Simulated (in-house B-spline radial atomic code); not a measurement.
# Pu¹¹⁺: excited configurations in jj coupling

Wanted: excitation energies of Pu¹¹⁺ as differences of total energies (ΔSCF).

Method: Dirac-Hartree-Fock, average of configuration, Fermi nucleus, basis-set limit. Code: in-house B-spline radial atomic code version 1.

## Step 1: What is computed

```
element       : plutonium (Z = 94)
charge        : +11
electrons     : 83
configuration : 1s2 2s2 2p6 3s2 3p6 3d10 4s2 4p6 4d10 4f14 5s2 5p6 5d10 5f-1 6s2 6p-2
Hamiltonian   : Dirac-Coulomb
nucleus       : Fermi, rms radius 5.895 fm
```

In configurations, a minus sign after the shell means j = l − 1/2 and a plus sign j = l + 1/2; the count of electrons follows.

Input settings:

```ini
Z = 94
electrons = 83.0
configuration = 1s2 2s2 2p6 3s2 3p6 3d10 4s2 4p6 4d10 4f14 5s2 5p6 5d10 5f-1 6s2 6p-2
hamiltonian = dirac
method = hf
spin_polarised = False
nucleus = fermi
rms_radius = 5.8948
mass_number = 244
atomic_mass = 244.064204401
speed_of_light = 137.035999084
```

From the earlier run of the reference: total energy -29627.334289 hartree. Levels, eight at most:

| orbital | occupation | energy (eV) | <r> (bohr) |
| --- | --- | --- | --- |
| 5s1/2 | 2 | -543.57 | 0.6399 |
| 5p1/2 | 2 | -472.35 | 0.6624 |
| 5p3/2 | 4 | -405.18 | 0.7351 |
| 5d3/2 | 4 | -296.21 | 0.8055 |
| 5d5/2 | 6 | -284.04 | 0.8265 |
| 6s1/2 | 2 | -207.03 | 1.274 |
| 6p1/2 | 2 | -182.85 | 1.356 |
| 5f5/2 | 1 | -170.05 | 1.029 |

## Step 2: 1s2 2s2 2p6 3s2 3p6 3d10 4s2 4p6 4d10 4f14 5s2 5p6 5d10 6s2 6p-1 6p+1 10s1

Input settings:

```ini
Z = 94
electrons = 83.0
configuration = 1s2 2s2 2p6 3s2 3p6 3d10 4s2 4p6 4d10 4f14 5s2 5p6 5d10 6s2 6p-1 6p+1 10s1
hamiltonian = dirac
method = hf
spin_polarised = False
nucleus = fermi
rms_radius = 5.8948
mass_number = 244
atomic_mass = 244.064204401
speed_of_light = 137.035999084
```

Main fields of the result record, rounded:

```text
{
  "status": "converged",
  "iterations": 9,
  "energy [hartree]": {"total": -29621.895595, "kinetic": 36635.1408945, "nuclear": -76197.2528615, "coulomb": 10416.9737582, "exact_exchange": -476.757386186},
  "breit [hartree]": {"gaunt": 45.47265, "retardation": -4.783417, "frequency_dependence": -1.115612},
  "qed [hartree]": {"self_energy": 37.22398, "uehling": -9.587406, "wichmann_kroll": 0.5232428},
  "total_with_corrections [hartree]": -29554.1246381,
  "orbitals [hartree, bohr; first row names the columns]": [
    ["name", "occ", "eps", "<r>"],
    ["1s1/2", 2.0, -4515.9501, 0.013227],
    ["2s1/2", 2.0, -863.35267, 0.054678],
    ["2p1/2", 2.0, -832.44863, 0.044196],
    ["2p3/2", 4.0, -675.69144, 0.054663],
    ["3s1/2", 2.0, -228.09881, 0.14235],
    ["3p1/2", 2.0, -214.04545, 0.13369],
    ["3p3/2", 4.0, -177.35588, 0.15241],
    ["3d3/2", 4.0, -155.32058, 0.13146],
    ["3d5/2", 6.0, -148.02242, 0.13696],
    ["4s1/2", 2.0, -65.909741, 0.30869],
    ["4p1/2", 2.0, -59.48664, 0.30684],
    ["4p3/2", 4.0, -49.678088, 0.34235],
    ["4d3/2", 4.0, -39.453195, 0.33829],
    ["4d5/2", 6.0, -37.648254, 0.34897],
    ["4f5/2", 6.0, -24.155836, 0.33652],
    ["4f7/2", 8.0, -23.682319, 0.34172],
    ["5s1/2", 2.0, -20.729935, 0.6383],
    ["5p1/2", 2.0, -18.070776, 0.66141],
    ["5p3/2", 4.0, -15.627478, 0.73161],
    ["5d3/2", 4.0, -11.534731, 0.7974],
    ["5d5/2", 6.0, -11.145821, 0.82025],
    ["6s1/2", 2.0, -8.1499898, 1.2542],
    ["6p1/2", 1.0, -7.2717465, 1.3282],
    ["6p3/2", 1.0, -6.5974751, 1.4487],
    ["10s1/2", 1.0, -1.3863651, 6.5272]
  ],
  "sum_r [bohr^k]": {"-1": 810.7869, "1": 39.2019, "2": 71.39649},
  "energy_minus_base [hartree]": 5.43869394,
  "energy_minus_base_with_corrections [hartree]": 5.43798312
}
```

It took 1.6 s on 1 thread, shared host.

energy_minus_base is the energy less that of the reference run.

## Step 3: 1s2 2s2 2p6 3s2 3p6 3d10 4s2 4p6 4d10 4f14 5s2 5p6 5d10 5f-1 6s2 6p-1 8s1

Input settings:

```ini
Z = 94
electrons = 83.0
configuration = 1s2 2s2 2p6 3s2 3p6 3d10 4s2 4p6 4d10 4f14 5s2 5p6 5d10 5f-1 6s2 6p-1 8s1
hamiltonian = dirac
method = hf
spin_polarised = False
nucleus = fermi
rms_radius = 5.8948
mass_number = 244
atomic_mass = 244.064204401
speed_of_light = 137.035999084
```

Result record:

```text
{
  "status": "converged",
  "iterations": 9,
  "energy [hartree]": {"total": -29623.2919248, "kinetic": 36636.0755358, "nuclear": -76229.8858815, "coulomb": 10447.5278879, "exact_exchange": -477.009467071},
  "breit [hartree]": {"gaunt": 45.46373, "retardation": -4.781685, "frequency_dependence": -1.114573},
  "qed [hartree]": {"self_energy": 37.22267, "uehling": -9.58755, "wichmann_kroll": 0.5232483},
  "total_with_corrections [hartree]": -29555.5285753,
  "orbitals [hartree, bohr; first row names the columns]": [
    ["name", "occ", "eps", "<r>"],
    ["1s1/2", 2.0, -4515.5994, 0.013227],
    ["2s1/2", 2.0, -862.97525, 0.054677],
    ["2p1/2", 2.0, -832.07808, 0.044195],
    ["2p3/2", 4.0, -675.31205, 0.054663],
    ["3s1/2", 2.0, -227.69614, 0.14235],
    ["3p1/2", 2.0, -213.64852, 0.13369],
    ["3p3/2", 4.0, -176.95033, 0.15241],
    ["3d3/2", 4.0, -154.92812, 0.13146],
    ["3d5/2", 6.0, -147.61834, 0.13696],
    ["4s1/2", 2.0, -65.515888, 0.30873],
    ["4p1/2", 2.0, -59.096431, 0.30688],
    ["4p3/2", 4.0, -49.284835, 0.34243],
    ["4d3/2", 4.0, -39.067133, 0.33837],
    ["4d5/2", 6.0, -37.258111, 0.34904],
    ["4f5/2", 6.0, -23.778184, 0.33659],
    ["4f7/2", 8.0, -23.289871, 0.34188],
    ["5s1/2", 2.0, -20.361922, 0.63952],
    ["5p1/2", 2.0, -17.727775, 0.66314],
    ["5p3/2", 4.0, -15.270682, 0.73393],
    ["5d3/2", 4.0, -11.251026, 0.80176],
    ["5d5/2", 6.0, -10.810146, 0.82389],
    ["5f5/2", 1.0, -6.5892334, 1.0148],
    ["6s1/2", 2.0, -7.8611301, 1.2613],
    ["6p1/2", 1.0, -7.0347819, 1.3392],
    ["8s1/2", 1.0, -2.6641146, 3.4271]
  ],
  "sum_r [bohr^k]": {"-1": 811.134, "1": 35.7504, "2": 36.12906},
  "energy_minus_base [hartree]": 4.04236414,
  "energy_minus_base_with_corrections [hartree]": 4.03404595
}
```

It took 1.6 s on 1 thread, shared host.

## Step 4: 1s2 2s2 2p6 3s2 3p6 3d10 4s2 4p6 4d10 4f14 5s2 5p6 5d10 5f-1 6s2 6p-1 10p+1

Input settings:

```ini
Z = 94
electrons = 83.0
configuration = 1s2 2s2 2p6 3s2 3p6 3d10 4s2 4p6 4d10 4f14 5s2 5p6 5d10 5f-1 6s2 6p-1 10p+1
hamiltonian = dirac
method = hf
spin_polarised = False
nucleus = fermi
rms_radius = 5.8948
mass_number = 244
atomic_mass = 244.064204401
speed_of_light = 137.035999084
```

Result record:

```text
{
  "status": "converged",
  "iterations": 9,
  "energy [hartree]": {"total": -29621.8848196, "kinetic": 36634.2570345, "nuclear": -76212.9084151, "coulomb": 10433.7432837, "exact_exchange": -476.97672273},
  "breit [hartree]": {"gaunt": 45.46283, "retardation": -4.78162, "frequency_dependence": -1.114684},
  "qed [hartree]": {"self_energy": 37.22092, "uehling": -9.587059, "wichmann_kroll": 0.5232233},
  "total_with_corrections [hartree]": -29554.1236995,
  "orbitals [hartree, bohr; first row names the columns]": [
    ["name", "occ", "eps", "<r>"],
    ["1s1/2", 2.0, -4515.7734, 0.013227],
    ["2s1/2", 2.0, -863.14652, 0.054677],
    ["2p1/2", 2.0, -832.25027, 0.044195],
    ["2p3/2", 4.0, -675.48406, 0.054662],
    ["3s1/2", 2.0, -227.86593, 0.14235],
    ["3p1/2", 2.0, -213.81912, 0.13369],
    ["3p3/2", 4.0, -177.12093, 0.15241],
    ["3d3/2", 4.0, -155.09889, 0.13146],
    ["3d5/2", 6.0, -147.78908, 0.13696],
    ["4s1/2", 2.0, -65.683924, 0.30874],
    ["4p1/2", 2.0, -59.265427, 0.30687],
    ["4p3/2", 4.0, -49.453714, 0.34242],
    ["4d3/2", 4.0, -39.236022, 0.33836],
    ["4d5/2", 6.0, -37.426964, 0.34903],
    ["4f5/2", 6.0, -23.947151, 0.33658],
    ["4f7/2", 8.0, -23.458792, 0.34186],
    ["5s1/2", 2.0, -20.525635, 0.63951],
    ["5p1/2", 2.0, -17.892609, 0.66303],
    ["5p3/2", 4.0, -15.434709, 0.73372],
    ["5d3/2", 4.0, -11.413947, 0.80144],
    ["5d5/2", 6.0, -10.97272, 0.82354],
    ["5f5/2", 1.0, -6.7490008, 1.0133],
    ["6s1/2", 2.0, -8.0124073, 1.2607],
    ["6p1/2", 1.0, -7.1870434, 1.3373],
    ["10p3/2", 1.0, -1.2567864, 7.1183]
  ],
  "sum_r [bohr^k]": {"-1": 810.9534, "1": 39.43224, "2": 79.44428},
  "energy_minus_base [hartree]": 5.44946933,
  "energy_minus_base_with_corrections [hartree]": 5.43892171
}
```

Run time: 1.6 s. Hardware: 1 thread, shared host.

Radial density 4πr²n(r) and radial functions P(r) = rR(r):

| r (bohr) | 4πr²n | 5f5/2 | 6p1/2 | 10p3/2 |
| --- | --- | --- | --- | --- |
| 0.00199 | 58.51 | 0.0000 | 0.0283 | 0.0017 |
| 0.00327 | 94.95 | 0.0000 | 0.0462 | 0.0040 |
| 0.00537 | 132.3 | 0.0000 | 0.0766 | 0.0091 |
| 0.00882 | 147.5 | 0.0001 | 0.1247 | 0.0194 |
| 0.0145 | 132.3 | 0.0008 | 0.1864 | 0.0369 |
| 0.0238 | 141.3 | 0.0040 | 0.2215 | 0.0562 |
| 0.0391 | 182.6 | 0.0197 | 0.1286 | 0.0522 |
| 0.0643 | 151.6 | 0.0811 | -0.1528 | -0.0108 |
| 0.106 | 176.4 | 0.2561 | -0.2888 | -0.0815 |
| 0.174 | 121.1 | 0.5223 | 0.1949 | 0.0111 |
| 0.285 | 130.1 | 0.4946 | 0.3233 | 0.1080 |
| 0.469 | 55.11 | -0.2545 | -0.5593 | -0.1169 |
| 0.770 | 33.92 | -1.0549 | -0.0008 | -0.0149 |
| 1.27 | 8.403 | -0.8466 | 1.0714 | 0.1714 |
| 2.08 | 0.5306 | -0.2016 | 0.4205 | -0.2567 |
| 3.42 | 0.08242 | -0.0072 | 0.0166 | 0.2862 |
| 5.62 | 0.05087 | 0.0000 | 0.0000 | -0.2255 |
| 9.23 | 0.1590 | 0.0000 | 0.0000 | 0.3987 |
| 15.2 | 1.545e-05 | 0.0000 | 0.0000 | 0.0039 |
| 24.9 | 5.404e-10 | 0.0000 | 0.0000 | 0.0000 |

Clear maxima of the radial density (full grid of the record): 0.0088, 0.039, 0.11, 0.28, 3.4, 7.2 bohr.

X-ray form factor of the spherical density:

| sinθ/λ (1/Å) | f (electrons) |
| --- | --- |
| 0 | 83.000 |
| 0.1 | 80.334 |
| 0.2 | 75.845 |
| 0.3 | 69.715 |
| 0.4 | 63.149 |
| 0.6 | 51.518 |
| 0.8 | 42.866 |
| 1 | 36.432 |
| 1.4 | 27.100 |
| 1.8 | 20.617 |
| 2.5 | 14.690 |
| 4 | 9.198 |
| 6 | 5.299 |

## Step 5: Run with 1s2 2s2 2p6 3s2 3p6 3d10 4s2 4p6 4d10 4f-6 4f+7 5s2 5p6 5d10 5f-1 6s2 6p-1 6p+2

Input settings:

```ini
Z = 94
electrons = 83.0
configuration = 1s2 2s2 2p6 3s2 3p6 3d10 4s2 4p6 4d10 4f-6 4f+7 5s2 5p6 5d10 5f-1 6s2 6p-1 6p+2
hamiltonian = dirac
method = hf
spin_polarised = False
nucleus = fermi
rms_radius = 5.8948
mass_number = 244
atomic_mass = 244.064204401
speed_of_light = 137.035999084
```

Result record:

```text
{
  "status": "converged",
  "iterations": 9,
  "energy [hartree]": {"total": -29610.4758894, "kinetic": 36626.7473808, "nuclear": -76156.6379389, "coulomb": 10393.151892, "exact_exchange": -473.737223234},
  "breit [hartree]": {"gaunt": 45.48957, "retardation": -4.786468, "frequency_dependence": -1.117113},
  "qed [hartree]": {"self_energy": 37.22927, "uehling": -9.588149, "wichmann_kroll": 0.5232854},
  "total_with_corrections [hartree]": -29542.6879521,
  "orbitals [hartree, bohr; first row names the columns]": [
    ["name", "occ", "eps", "<r>"],
    ["1s1/2", 2.0, -4516.4042, 0.013227],
    ["2s1/2", 2.0, -863.88305, 0.05468],
    ["2p1/2", 2.0, -832.96106, 0.044199],
    ["2p3/2", 4.0, -676.22377, 0.054666],
    ["3s1/2", 2.0, -228.70462, 0.14234],
    ["3p1/2", 2.0, -214.66612, 0.13369],
    ["3p3/2", 4.0, -177.94072, 0.15237],
    ["3d3/2", 4.0, -155.95024, 0.13146],
    ["3d5/2", 6.0, -148.58418, 0.13691],
    ["4s1/2", 2.0, -66.296577, 0.30796],
    ["4p1/2", 2.0, -59.89856, 0.30599],
    ["4p3/2", 4.0, -49.975557, 0.34115],
    ["4d3/2", 4.0, -39.806586, 0.33665],
    ["4d5/2", 6.0, -37.885326, 0.34729],
    ["4f5/2", 6.0, -24.553581, 0.3333],
    ["4f7/2", 7.0, -24.023301, 0.33853],
    ["5s1/2", 2.0, -20.626603, 0.63325],
    ["5p1/2", 2.0, -17.961526, 0.65575],
    ["5p3/2", 4.0, -15.441081, 0.72475],
    ["5d3/2", 4.0, -11.355147, 0.78873],
    ["5d5/2", 6.0, -10.895802, 0.81163],
    ["5f5/2", 1.0, -6.5850784, 0.98676],
    ["6s1/2", 2.0, -7.8605334, 1.2555],
    ["6p1/2", 1.0, -6.9599415, 1.3288],
    ["6p3/2", 2.0, -6.2708477, 1.4544]
  ],
  "sum_r [bohr^k]": {"-1": 810.3548, "1": 34.58094, "2": 27.17553},
  "energy_minus_base [hartree]": 16.8583996,
  "energy_minus_base_with_corrections [hartree]": 16.8746691
}
```

Run time: 1.5 s. Hardware: 1 thread, shared host.

## Step 6: All configurations in order

| net move | configuration | energy above the reference (eV) | with Breit, QED, recoil (eV) | largest <r> (bohr) |
| --- | --- | --- | --- | --- |
| 6p1/2 → 8s | 1s2 2s2 2p6 3s2 3p6 3d10 4s2 4p6 4d10 4f14 5s2 5p6 5d10 5f-1 6s2 6p-1 8s1 | 110.00 | 109.77 | 3.43 |
| 5f5/2, 6p1/2 → 10s, 6p3/2 | 1s2 2s2 2p6 3s2 3p6 3d10 4s2 4p6 4d10 4f14 5s2 5p6 5d10 6s2 6p-1 6p+1 10s1 | 147.99 | 147.98 | 6.53 |
| 6p1/2 → 10p3/2 | 1s2 2s2 2p6 3s2 3p6 3d10 4s2 4p6 4d10 4f14 5s2 5p6 5d10 5f-1 6s2 6p-1 10p+1 | 148.29 | 148.00 | 7.12 |
| 4f7/2, 6p1/2 → 2×6p3/2 | 1s2 2s2 2p6 3s2 3p6 3d10 4s2 4p6 4d10 4f-6 4f+7 5s2 5p6 5d10 5f-1 6s2 6p-1 6p+2 | 458.74 | 459.18 | 1.45 |

**Reading.** The energies run from 110.00 eV (6p1/2 → 8s) to 458.74 eV (4f7/2, 6p1/2 → 2×6p3/2). Koopmans' estimate of the ionisation threshold is 170.05 eV; 1 configuration exceeds it by over 2 % and could autoionise. These are averages over configurations, without correlation, not spectroscopic levels.
